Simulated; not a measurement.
# Pb2O: what a guessed cell relaxes into, part 3 of 3

Where does this trial cell of Pb2O go when cell and atoms are let free?

DFT PBE, scalar-relativistic, plane waves, PAW.

### Step 4. Full relaxation

The end of the coarse run is made exact in the group found at a tolerance of 0.06 Å and reduced to its primitive cell.

Input file input.yaml:

```yaml
crystal:
  lattice:
    - [3.6489737807, -3.296287399, 0.0]
    - [3.6489737807, 3.296287399, 0.0]
    - [0.0, 0.0, 6.306074267]
  atoms:
    - { symbol: Pb, position: [0.3529472118, 0.1742097291, 0.25] }
    - { symbol: Pb, position: [0.6470527882, 0.8257902709, 0.75] }
    - { symbol: Pb, position: [0.1742097291, 0.3529472118, 0.75] }
    - { symbol: Pb, position: [0.8257902709, 0.6470527882, 0.25] }
    - { symbol: O, position: [0.5, 0.5, 0.0] }
    - { symbol: O, position: [0.5, 0.5, 0.5] }
basis:
  ecutwfc: 420
kpoints:
  mp_grid: { grid: [8, 8, 6] }
hamiltonian:
  xc: pbe
scf:
  occupations: { method: gaussian, width: 0.1 }
output:
  forces: true
  stress: true
  eigenvalues: true
relax:
  adjacent_minimum: "off"
  f_tol: 0.01
  max_steps: 80
  cell: { stress_tol: 0.05 }
```

Started as:

```
$ dft run input.yaml --threads 1 --pin off --max-ram 2560MiB --backend cpu --events-out ev --progress --plain --runs-dir out
```

Standard output:

```text
Warning: RAYON_NUM_THREADS=1 ignored (pool sized by the plan → 1); use --threads N
Engine: dft, aarch64-unknown-linux-gnu
Pseudopotentials: kind: paw
Pseudopotential: Pb, paw, valence charge 14, recommended cutoff 420 eV (normal), Pb.paw
Pseudopotential: O, paw, valence charge 6, recommended cutoff 420 eV (normal), O.paw
Functional definition: PBE
  parameter kappa = 0.804
  parameter beta = 0.06672455060314922
  exchange = pbe_x(kappa = kappa, mu = beta*pi^2/3)
  correlation = pbe_c(beta = beta)
Crystal: 6 atoms, lattice volume = 151.700 Å³
Basis set: ecut = 420 eV, 2983 PW (Γ), exchange–correlation on 72×72×90 points (8 copies of the dense FFT grid, shifted against one another)
Bands: 41, of which v1, the nominal top of the filled ones, is band 34 counted from 1 (33 counted from 0)
Symmetry: 8 space group operations
Space group: Cmcm (ITA 63), of the structure as read, at distance tolerance 5.3e-5 Å
k-points: 84 of 384
Non-local potential: Pb, projectors of the file, l = 0: 2, l = 1: 2, l = 2: 2, l = 3: 2
Non-local potential: O, projectors of the file, l = 0: 2, l = 1: 2, l = 2: 1
PAW form: soft (Blöchl's): semilocal exchange-correlation on the pseudo side does not see the compensation charge
PAW one-centre angular grid: Pb, 590 points (default); XC on 64 Gauss nodes
PAW one-centre angular grid: O, 110 points (default); XC on 64 Gauss nodes
Initial density: superposition of atomic densities (neutral atoms: chi_scale 0, normalization atom), corrected by the library's trained network
Initial wavefunctions: pseudopotential atomic-orbital guess
Functional: x = pbe(κ = 0.804, μ = 0.2195149727645171), c = pbe(β = 0.06672455060314922)
SCF iter   1: F=—  HF=-48758.148296 eV  |F-HF|=—  |Δ(HF+E_count)|=         —  Δρ=2.40e-3  dr2=1.10e-2  ethr=1.77e-3  ⟨swp⟩=7.9  Hψ=16488  notcnv=0  defer=2
preconditioner: auto → Kerker (q_TF=auto, 2.387 Å⁻¹)  [metal: Δε(μ)=0.041 eV  Ē_g=15.265 eV  σ=0.100 eV  W_gap=0.22  n_scr=36 (ndim 8)  ℏωp=24.9 eV  f_vac=0.009  D(μ)=2.15/eV (n_scr^D=6)]
SCF iter   2: F=—  HF=-48758.148521 eV  |F-HF|=—  |Δ(HF+E_count)|=   2.25e-4  Δρ=1.23e-3  dr2=3.70e-3  ethr=1.62e-5  ⟨swp⟩=1.9  Hψ=5380  notcnv=0  defer=2
SCF iter   3: F=—  HF=-48758.148357 eV  |F-HF|=—  |Δ(HF+E_count)|=   1.65e-4  Δρ=2.85e-4  dr2=3.07e-4  ethr=5.44e-6  ⟨swp⟩=2.1  Hψ=4078  notcnv=0  defer=2
SCF iter   4: F=—  HF=-48758.148352 eV  |F-HF|=—  |Δ(HF+E_count)|=   4.90e-6  Δρ=9.82e-5  dr2=3.27e-5  ethr=4.51e-7  ⟨swp⟩=2.0  Hψ=4162  notcnv=0  defer=2
SCF iter   5: F=—  HF=-48758.148324 eV  |F-HF|=—  |Δ(HF+E_count)|=   2.79e-5  Δρ=3.39e-5  dr2=3.79e-6  ethr=4.80e-8  ⟨swp⟩=2.1  Hψ=4444  notcnv=0  defer=2
SCF iter   6: F=—  HF=-48758.148326 eV  |F-HF|=—  |Δ(HF+E_count)|=   1.84e-6  Δρ=1.18e-5  dr2=3.86e-7  ethr=5.58e-9  ⟨swp⟩=2.0  Hψ=4348  notcnv=0  defer=2
SCF iter   7: F=-48758.148326 eV  HF=-48758.148326 eV  |F-HF|=6.48e-9  |Δ(HF+E_count)|=   1.47e-7  Δρ=3.93e-6  dr2=3.58e-8  ethr=1.47e-10  ⟨swp⟩=10.3  Hψ=17784  notcnv=0
SCF 1 converged in 7 iterations: F = -48758.148326 eV  dr2 = 3.58e-8
relax step   1: F+E_penalty+E_count = -48758.14832572 eV  Δ(F+E_penalty+E_count) = +0.000e0 eV  max|allowed force component| = 6.330e-2 eV/Å  Δτ_max = 0.0000 Å  P = +0.154 GPa  Ω = 151.700 Å³  (7 SCF iters, dr2 threshold 1.00e-7 eV, accepted)
Crystal: 6 atoms, lattice volume = 153.863 Å³
Basis set: ecut = 420 eV, 3011 PW (Γ), exchange–correlation on 72×72×90 points (8 copies of the dense FFT grid, shifted against one another)
Initial density: handed on by an earlier stage of this run
Initial wavefunctions: those handed on with the density
iter 1 solved again at ethr=9.35e-6 eV; its pass at ethr=3.10e-3 eV (dr2=6.36e-3 eV) is discarded
SCF iter   1: F=—  HF=-48758.161600 eV  |F-HF|=—  |Δ(HF+E_count)|=         —  Δρ=2.74e-3  dr2=6.34e-3  ethr=9.35e-6  ⟨swp⟩=1.6  Hψ=21019  notcnv=0
preconditioner: auto → LDOS  [metal: Δε(μ)=0.007 eV  Ē_g=15.189 eV  σ=0.100 eV  W_gap=0.04  n_scr=36 (ndim 8)  ℏωp=24.7 eV  f_vac=0.011  D(μ)=2.61/eV (n_scr^D=16)  β→1.0]
SCF iter   2: F=—  HF=-48758.161683 eV  |F-HF|=—  |Δ(HF+E_count)|=   8.28e-5  Δρ=9.38e-4  dr2=1.56e-3  ethr=9.32e-6  ⟨swp⟩=2.0  Hψ=6316  notcnv=0
preconditioner: auto → Kerker (q_TF=auto, 2.381 Å⁻¹)  [metal: Δε(μ)=0.014 eV  Ē_g=15.183 eV  σ=0.100 eV  W_gap=0.08  n_scr=36 (ndim 8)  ℏωp=24.7 eV  f_vac=0.009  D(μ)=2.63/eV (n_scr^D=16)  β→0.5]
SCF iter   3: F=—  HF=-48758.161385 eV  |F-HF|=—  |Δ(HF+E_count)|=   2.98e-4  Δρ=4.09e-4  dr2=3.16e-4  ethr=2.30e-6  ⟨swp⟩=3.0  Hψ=6464  notcnv=0
SCF iter   4: F=—  HF=-48758.161347 eV  |F-HF|=—  |Δ(HF+E_count)|=   3.88e-5  Δρ=1.25e-4  dr2=5.68e-5  ethr=4.65e-7  ⟨swp⟩=2.0  Hψ=3979  notcnv=0
SCF iter   5: F=—  HF=-48758.161353 eV  |F-HF|=—  |Δ(HF+E_count)|=   6.26e-6  Δρ=4.51e-5  dr2=1.00e-5  ethr=8.36e-8  ⟨swp⟩=2.5  Hψ=5359  notcnv=0
SCF iter   6: F=—  HF=-48758.161354 eV  |F-HF|=—  |Δ(HF+E_count)|=   6.48e-7  Δρ=1.59e-5  dr2=1.16e-6  ethr=1.48e-8  ⟨swp⟩=2.0  Hψ=4429  notcnv=0
SCF iter   7: F=-48758.161354 eV  HF=-48758.161354 eV  |F-HF|=9.52e-9  |Δ(HF+E_count)|=   2.12e-7  Δρ=4.93e-6  dr2=7.12e-8  ethr=8.82e-10  ⟨swp⟩=7.1  Hψ=15385  notcnv=0
SCF 2 converged in 7 iterations: F = -48758.161354 eV  dr2 = 7.12e-8
relax step   2: F+E_penalty+E_count = -48758.16135375 eV  Δ(F+E_penalty+E_count) = -1.303e-2 eV  max|allowed force component| = 2.676e-2 eV/Å  Δτ_max = 0.0783 Å  P = -0.510 GPa  Ω = 153.863 Å³  energy of the carried Pulay correction = -2.335e-3 eV  (7 SCF iters, dr2 threshold 6.00e-7 eV, accepted)
Crystal: 6 atoms, lattice volume = 151.103 Å³
Basis set: ecut = 420 eV, 2963 PW (Γ), exchange–correlation on 72×72×90 points (8 copies of the dense FFT grid, shifted against one another)
iter 1 solved again at ethr=3.00e-6 eV; its pass at ethr=3.10e-3 eV (dr2=2.04e-3 eV) is discarded
SCF iter   1: F=—  HF=-48758.169068 eV  |F-HF|=—  |Δ(HF+E_count)|=         —  Δρ=1.14e-3  dr2=1.97e-3  ethr=3.00e-6  ⟨swp⟩=2.1  Hψ=20576  notcnv=0
preconditioner: auto → Kerker (q_TF=auto, 2.388 Å⁻¹)  [metal: Δε(μ)=0.021 eV  Ē_g=15.219 eV  σ=0.100 eV  W_gap=0.12  n_scr=28 (ndim 8)  ℏωp=24.9 eV  f_vac=0.003  D(μ)=2.69/eV (n_scr^D=16)]
SCF iter   2: F=—  HF=-48758.168704 eV  |F-HF|=—  |Δ(HF+E_count)|=   3.64e-4  Δρ=6.05e-4  dr2=6.02e-4  ethr=2.90e-6  ⟨swp⟩=1.5  Hψ=4838  notcnv=0
SCF iter   3: F=—  HF=-48758.168581 eV  |F-HF|=—  |Δ(HF+E_count)|=   1.23e-4  Δρ=1.04e-4  dr2=2.60e-5  ethr=8.86e-7  ⟨swp⟩=2.3  Hψ=5996  notcnv=0
SCF iter   4: F=—  HF=-48758.168549 eV  |F-HF|=—  |Δ(HF+E_count)|=   3.22e-5  Δρ=3.49e-5  dr2=3.05e-6  ethr=3.83e-8  ⟨swp⟩=2.6  Hψ=5529  notcnv=0
iter 5 did not close the SCF: its close was put off for the readings that it lacked (scf_convergence_deferred on its scf_iter line)
SCF iter   5: F=-48758.168550 eV  HF=-48758.168549 eV  |F-HF|=7.82e-8  |Δ(HF+E_count)|=   8.44e-7  Δρ=1.24e-5  dr2=3.09e-7  ethr=4.48e-9  ⟨swp⟩=2.1  Hψ=4653  notcnv=0
SCF iter   6: F=-48758.168550 eV  HF=-48758.168550 eV  |F-HF|=1.09e-8  |Δ(HF+E_count)|=   1.38e-7  Δρ=3.78e-6  dr2=2.45e-8  ethr=4.55e-10  ⟨swp⟩=4.0  Hψ=15107  notcnv=0
SCF 3 converged in 6 iterations: F = -48758.168550 eV  dr2 = 2.45e-8
relax step   3: F+E_penalty+E_count = -48758.16854958 eV  Δ(F+E_penalty+E_count) = -7.196e-3 eV  max|allowed force component| = 4.280e-2 eV/Å  Δτ_max = 0.0181 Å  P = -0.018 GPa  Ω = 151.103 Å³  energy of the carried Pulay correction = +6.497e-4 eV  (6 SCF iters, dr2 threshold 6.00e-7 eV, accepted)
Crystal: 6 atoms, lattice volume = 151.510 Å³
iter 1 solved again at ethr=7.88e-7 eV; its pass at ethr=3.10e-3 eV (dr2=5.36e-4 eV) is discarded
SCF iter   1: F=—  HF=-48758.168570 eV  |F-HF|=—  |Δ(HF+E_count)|=         —  Δρ=7.12e-4  dr2=6.22e-4  ethr=7.88e-7  ⟨swp⟩=3.0  Hψ=17815  notcnv=0
preconditioner: auto → Kerker (q_TF=auto, 2.387 Å⁻¹)  [metal: Δε(μ)=0.014 eV  Ē_g=15.245 eV  σ=0.100 eV  W_gap=0.08  n_scr=28 (ndim 8)  ℏωp=24.9 eV  f_vac=0.006  D(μ)=2.57/eV (n_scr^D=16)]
SCF iter   2: F=—  HF=-48758.168452 eV  |F-HF|=—  |Δ(HF+E_count)|=   1.18e-4  Δρ=3.78e-4  dr2=2.11e-4  ethr=7.88e-7  ⟨swp⟩=2.0  Hψ=6295  notcnv=0
SCF iter   3: F=—  HF=-48758.168398 eV  |F-HF|=—  |Δ(HF+E_count)|=   5.42e-5  Δρ=7.93e-5  dr2=2.07e-5  ethr=3.11e-7  ⟨swp⟩=2.8  Hψ=6434  notcnv=0
SCF iter   4: F=—  HF=-48758.168361 eV  |F-HF|=—  |Δ(HF+E_count)|=   3.74e-5  Δρ=2.43e-5  dr2=1.65e-6  ethr=3.05e-8  ⟨swp⟩=2.9  Hψ=6212  notcnv=0
SCF iter   5: F=—  HF=-48758.168361 eV  |F-HF|=—  |Δ(HF+E_count)|=   1.67e-7  Δρ=8.54e-6  dr2=1.86e-7  ethr=2.43e-9  ⟨swp⟩=2.4  Hψ=4938  notcnv=0
SCF iter   6: F=-48758.168361 eV  HF=-48758.168361 eV  |F-HF|=1.03e-8  |Δ(HF+E_count)|=   9.18e-8  Δρ=2.69e-6  dr2=1.91e-8  ethr=1.68e-10  ⟨swp⟩=6.0  Hψ=12984  notcnv=0
SCF 4 converged in 6 iterations: F = -48758.168361 eV  dr2 = 1.91e-8
relax step   4: F+E_penalty+E_count = -48758.16836102 eV  Δ(F+E_penalty+E_count) = +1.886e-4 eV  max|allowed force component| = 4.514e-2 eV/Å  Δτ_max = 0.0134 Å  P = +0.212 GPa  Ω = 151.510 Å³  energy of the carried Pulay correction = +2.068e-4 eV  (6 SCF iters, dr2 threshold 1.14e-7 eV, accepted)
Crystal: 6 atoms, lattice volume = 151.782 Å³
Basis set: ecut = 420 eV, 2987 PW (Γ), exchange–correlation on 72×72×90 points (8 copies of the dense FFT grid, shifted against one another)
iter 1 solved again at ethr=1.54e-7 eV; its pass at ethr=3.10e-3 eV (dr2=1.05e-4 eV) is discarded
SCF iter   1: F=—  HF=-48758.168642 eV  |F-HF|=—  |Δ(HF+E_count)|=         —  Δρ=2.48e-4  dr2=7.77e-5  ethr=1.54e-7  ⟨swp⟩=3.0  Hψ=17756  notcnv=0
preconditioner: auto → Kerker (q_TF=auto, 2.387 Å⁻¹)  [metal: Δε(μ)=0.017 eV  Ē_g=15.225 eV  σ=0.100 eV  W_gap=0.09  n_scr=28 (ndim 8)  ℏωp=24.9 eV  f_vac=0.006  D(μ)=2.63/eV (n_scr^D=16)]
SCF iter   2: F=—  HF=-48758.168593 eV  |F-HF|=—  |Δ(HF+E_count)|=   4.87e-5  Δρ=1.32e-4  dr2=3.25e-5  ethr=1.14e-7  ⟨swp⟩=1.0  Hψ=3444  notcnv=0
SCF iter   3: F=—  HF=-48758.168585 eV  |F-HF|=—  |Δ(HF+E_count)|=   8.31e-6  Δρ=3.86e-5  dr2=5.06e-6  ethr=4.78e-8  ⟨swp⟩=2.1  Hψ=6307  notcnv=0
SCF iter   4: F=—  HF=-48758.168584 eV  |F-HF|=—  |Δ(HF+E_count)|=   1.11e-6  Δρ=1.39e-5  dr2=4.64e-7  ethr=7.44e-9  ⟨swp⟩=2.0  Hψ=6295  notcnv=0
iter 5 did not close the SCF: its close was put off for the readings that it lacked (scf_convergence_deferred on its scf_iter line)
SCF iter   5: F=-48758.168584 eV  HF=-48758.168584 eV  |F-HF|=1.11e-8  |Δ(HF+E_count)|=   1.41e-8  Δρ=3.68e-6  dr2=3.94e-8  ethr=6.82e-10  ⟨swp⟩=2.1  Hψ=4266  notcnv=0
SCF iter   6: F=-48758.168584 eV  HF=-48758.168584 eV  |F-HF|=1.50e-9  |Δ(HF+E_count)|=   1.50e-8  Δρ=1.17e-6  dr2=4.87e-9  ethr=5.80e-11  ⟨swp⟩=3.1  Hψ=12707  notcnv=0
SCF 5 converged in 6 iterations: F = -48758.168584 eV  dr2 = 4.87e-9
relax step   5: F+E_penalty+E_count = -48758.16858368 eV  Δ(F+E_penalty+E_count) = -2.227e-4 eV  max|allowed force component| = 1.465e-3 eV/Å  Δτ_max = 0.0044 Å  P = -0.003 GPa  Ω = 151.782 Å³  energy of the carried Pulay correction = -8.978e-5 eV  (6 SCF iters, dr2 threshold 2.95e-7 eV, accepted)
Initial wavefunctions: pseudopotential atomic-orbital guess (no wavefunctions were taken with the density)
iter 1 solved again at ethr=1.93e-8 eV; its pass at ethr=3.10e-3 eV (dr2=1.31e-5 eV) is discarded
SCF iter   1: F=—  HF=-48758.169654 eV  |F-HF|=—  |Δ(HF+E_count)|=         —  Δρ=1.08e-4  dr2=1.82e-6  ethr=1.93e-8  ⟨swp⟩=4.0  Hψ=26818  notcnv=0
preconditioner: auto → Kerker (q_TF=auto, 2.387 Å⁻¹)  [metal: Δε(μ)=0.017 eV  Ē_g=15.227 eV  σ=0.100 eV  W_gap=0.09  n_scr=28 (ndim 8)  ℏωp=24.9 eV  f_vac=0.006  D(μ)=2.63/eV (n_scr^D=16)]
SCF iter   2: F=—  HF=-48758.169674 eV  |F-HF|=—  |Δ(HF+E_count)|=   2.04e-5  Δρ=5.58e-5  dr2=4.61e-7  ethr=2.67e-9  ⟨swp⟩=2.0  Hψ=6215  notcnv=0
SCF iter   3: F=—  HF=-48758.169693 eV  |F-HF|=—  |Δ(HF+E_count)|=   1.86e-5  Δρ=2.28e-6  dr2=3.21e-9  ethr=6.78e-10  ⟨swp⟩=2.0  Hψ=6308  notcnv=0
SCF iter   4: F=—  HF=-48758.169693 eV  |F-HF|=—  |Δ(HF+E_count)|=   9.66e-9  Δρ=6.28e-7  dr2=1.00e-9  ethr=4.72e-12  ⟨swp⟩=2.0  Hψ=6317  notcnv=0
SCF iter   5: F=—  HF=-48758.169693 eV  |F-HF|=—  |Δ(HF+E_count)|=  4.22e-10  Δρ=2.04e-7  dr2=1.69e-10  ethr=1.48e-12  ⟨swp⟩=2.0  Hψ=4274  notcnv=0
SCF iter   6: F=-48758.169693 eV  HF=-48758.169693 eV  |F-HF|=0.00e0  |Δ(HF+E_count)|=  1.46e-11  Δρ=5.34e-8  dr2=5.63e-12  ethr=1.00e-12  ⟨swp⟩=6.5  Hψ=14291  notcnv=0
SCF 6 converged in 6 iterations: F = -48758.169693 eV  dr2 = 5.63e-12
relax step   6: F+E_penalty+E_count = -48758.16969266 eV  Δ(F+E_penalty+E_count) = -1.109e-3 eV  max|allowed force component| = 1.300e-3 eV/Å  Δτ_max = 0.0000 Å  P = +0.008 GPa  Ω = 151.782 Å³  stress off target by 4.80e-2 GPa  SCF on the basis re-selected at this cell (its energy is not comparable with the rows above)  (6 SCF iters)
basis re-selected at this cell: Δ(F+E_penalty+E_count) = -1.109e-3 eV, ΔP = +0.010 GPa vs the last step (what re-selecting the basis moved, of the pressure what is left beyond the Pulay correction that the steps carried, after the strain that the cell walked since its last selection, with what the two solves' SCF thresholds leave and, on support functions, any second-order correction that the steps lacked; it is no measure of the basis error at this ecutwfc). This SCF's stress stands 4.80e-2 GPa from its target on what of the cell is left free (relax.cell.stress_tol is 5.00e-2 GPa) and its largest allowed force component is 1.30e-3 eV/Å (relax.f_tol is 1.00e-2 eV/Å): within both
SCF converged after 6 iterations
Free energy (F): -48758.169693 eV
Harris-Foulkes:  -48758.169693 eV  (|F-HF|=0.00e0)
Internal energy: -48758.156554 eV  (E = F + TS)
E sigma→0 (E₀):  -48758.163123 eV
Entropy (-TS):   -0.013139 eV (-2.190 meV/atom)
Fermi energy:    9.075629 eV
--- Per-component energies (eV) ---
  E_band       = -252.017931
  E_kinetic    = 1499.204444
  E_local      = -5445.033293  (includes V_loc(G=0)·N_el)
  E_nonlocal   = 1496.649108
  E_hartree    = 2160.829235
  E_xc         = -1028.391746
  E_vxc        = -715.097628  (∫ρ·V_xc dr)
  E_paw        = -41937.803507  (= ΣΔE_a)
  E_vpaw       = -1409.403872  (= ΣTr[D̂ρ^β])
  E_aug_tail   = 0.004881  (compensation charges beyond the density's cutoff)
  E_ewald      = -5503.615675
  E_smearing   = -0.013139  (= −TS)
  E_closure    = 0.000000  (closes the sum)
  Σ components = -48758.169693   (vs F -48758.169693, Δ=0.00e0)
--- Forces (eV/Å), atoms counted from 1 ---
  atom   1  Pb     0.00044969    -0.00129977     0.00000000
  atom   2  Pb    -0.00044969     0.00129977     0.00000000
  atom   3  Pb     0.00044969     0.00129977     0.00000000
  atom   4  Pb    -0.00044969    -0.00129977     0.00000000
  atom   5  O      0.00000000     0.00000000     0.00000000
  atom   6  O     -0.00000000     0.00000000     0.00000000
  max |Σ_I F_I| component: 1.26e-29 eV/Å
--- Stress (GPa, compression-positive) ---
        0.005470       0.000000       0.000000
        0.000000       0.047981       0.000000
        0.000000       0.000000      -0.030661
  P = ⅓ Tr σ = 0.0076 GPa (0.076 kbar)
--- Band table (eV; the first three rows and the last of 84) ---
  k-point 0: bands = ["-9.6264", "-9.5681", "-8.2724", "-8.2480", "-8.1487", "-8.1304", "-8.1207", "-8.0891", "-8.0785", "-8.0755", "-8.0618", "-8.0470", "-8.0411", "-7.9363", "-7.9308", "-7.9142", "-7.9042", "-7.8792", "-7.8084", "-7.8071", "-7.7935", "-7.0885", "-0.5390", "-0.0510", "0.8857", "2.7517", "4.7796", "5.2150", "5.8770", "6.0383", "6.5400", "6.6463", "6.7287", "7.7102", "8.6859", "9.7747", "11.4994", "11.9780", "12.4132", "13.2733", "13.8731"]
  k-point 1: bands = ["-9.6215", "-9.5712", "-8.2670", "-8.2395", "-8.1602", "-8.1598", "-8.1471", "-8.1207", "-8.0820", "-8.0680", "-8.0579", "-8.0159", "-7.9945", "-7.9528", "-7.9236", "-7.9065", "-7.8932", "-7.8931", "-7.8075", "-7.8051", "-7.7497", "-7.1432", "-0.4930", "-0.0559", "0.9832", "2.6022", "4.8042", "4.9517", "5.6798", "5.9583", "6.4142", "6.5650", "7.5116", "7.8723", "8.4402", "10.0178", "11.9128", "12.0543", "12.3689", "13.4022", "14.0405"]
  k-point 2: bands = ["-9.6091", "-9.5803", "-8.2522", "-8.2243", "-8.2086", "-8.1905", "-8.1736", "-8.1283", "-8.0824", "-8.0610", "-8.0604", "-7.9844", "-7.9825", "-7.9240", "-7.9181", "-7.9141", "-7.9092", "-7.8716", "-7.8046", "-7.8005", "-7.6344", "-7.2861", "-0.3703", "-0.1009", "1.2661", "2.1978", "4.7142", "5.0081", "5.2357", "6.0034", "6.0335", "6.3907", "8.1111", "8.2024", "8.9758", "10.5683", "11.6746", "12.4915", "12.7739", "12.9544", "13.8113"]
  k-point 83: bands = ["-9.6031", "-9.6031", "-8.2396", "-8.2396", "-8.2005", "-8.2005", "-8.0692", "-8.0692", "-8.0620", "-8.0620", "-8.0153", "-8.0153", "-7.9794", "-7.9794", "-7.9726", "-7.9726", "-7.9135", "-7.9135", "-7.8444", "-7.8444", "-7.3053", "-7.3053", "-0.1457", "-0.1457", "1.3363", "1.3363", "4.9525", "4.9525", "5.0101", "5.0101", "6.1730", "6.1730", "7.7846", "7.7846", "9.9662", "9.9662", "11.3407", "11.3407", "13.0217", "13.0217", "15.0961"]
--- Relaxed structure (5 steps of the walk, 5 accepted, 1 SCFs on fresh bases) ---
  F+E_penalty+E_count = -48758.16969266 eV   max|allowed force component| = 1.300e-3 eV/Å   (the final SCF, on the basis selected at the relaxed cell)
  cell:  # Å, volume = 151.7824 Å³
    - [3.6489904203332517, -3.359150178478923, 0.0]
    - [3.6489904203332517, 3.359150178478923, 0.0]
    - [0.0, 0.0, 6.191404457951458]
  atoms:
    - { symbol: Pb, position: [0.3650878079857962, 0.1645793845462824, 0.25] }
    - { symbol: Pb, position: [0.6349121920142038, 0.8354206154537176, 0.7500000000000001] }
    - { symbol: Pb, position: [0.1645793845462824, 0.3650878079857962, 0.7500000000000001] }
    - { symbol: Pb, position: [0.8354206154537176, 0.6349121920142038, 0.25] }
    - { symbol: O, position: [0.5, 0.5, -3.817608750791525e-36] }
    - { symbol: O, position: [0.5, 0.5, 0.5] }
```

It took 4 min on 1 thread of Arm Neoverse V1, shared host; peak memory 0.64 GiB.

The steps of the relaxation:

| step | energy from step 1 (eV/cell) | largest force component (eV/Å) | pressure (GPa) | volume (Å³) |
| --- | --- | --- | --- | --- |
| 1 | 0.0000 | 0.0633 | 0.15 | 151.70 |
| 2 | -0.0130 | 0.0268 | -0.51 | 153.86 |
| 3 | -0.0202 | 0.0428 | -0.02 | 151.10 |
| 4 | -0.0200 | 0.0451 | 0.21 | 151.51 |
| 5 | -0.0203 | 0.0015 | 0.00 | 151.78 |
| 6 | -0.0214 | 0.0013 | 0.01 | 151.78 |

Step 1 is the start. Step 6 repeats the geometry before it on a plane-wave basis chosen anew for that cell, so its energy need not be comparable with the rows above.

Lengths and angles in the start's conventional setting:

|  | before | after | change |
| --- | --- | --- | --- |
| a (Å) | 7.298 | 7.298 | 0.0 % |
| b (Å) | 6.593 | 6.718 | +1.9 % |
| c (Å) | 6.306 | 6.191 | -1.8 % |
| volume (Å³/atom) | 25.28 | 25.30 | +0.1 % |
| shortest distance (Å) | 2.410 | 2.407 | -0.1 % |
| space group (0.01 Å) | Cmcm | Cmcm | same |

The run keeps the 8 symmetry operations of the start, so it could not have lowered the symmetry.

### Step 5. Summary of results

The summary covers parts 1 to 3. Changes of volume or cell count from the first structure of part 1.

| quantity | value |
| --- | --- |
| symmetry at the end (tolerance 0.05 Å) | space group Cmcm (No. 63) |
| conventional cell | a = 7.298 Å, b = 6.718 Å, c = 6.191 Å, α = 90.00°, β = 90.00°, γ = 90.00° |
| volume | 25.30 Å³/atom |
| energy over the elements (uncorrected; H, N, O, F and Cl as molecules) | -0.43 eV/atom |
| gap on the mesh | none (metal) |

**Reading.** The symmetry goes from space group Cmc2_1 (No. 36) to space group Cmcm (No. 63), and the volume per atom grows by 90.3 % from the first guess. A negative formation energy is needed for stability but isn't enough; other structures and compounds were not set against it here. No finished test with a distortion of lower symmetry is shown, so the end may be a saddle point. The runs treat Pb without spin-orbit coupling.
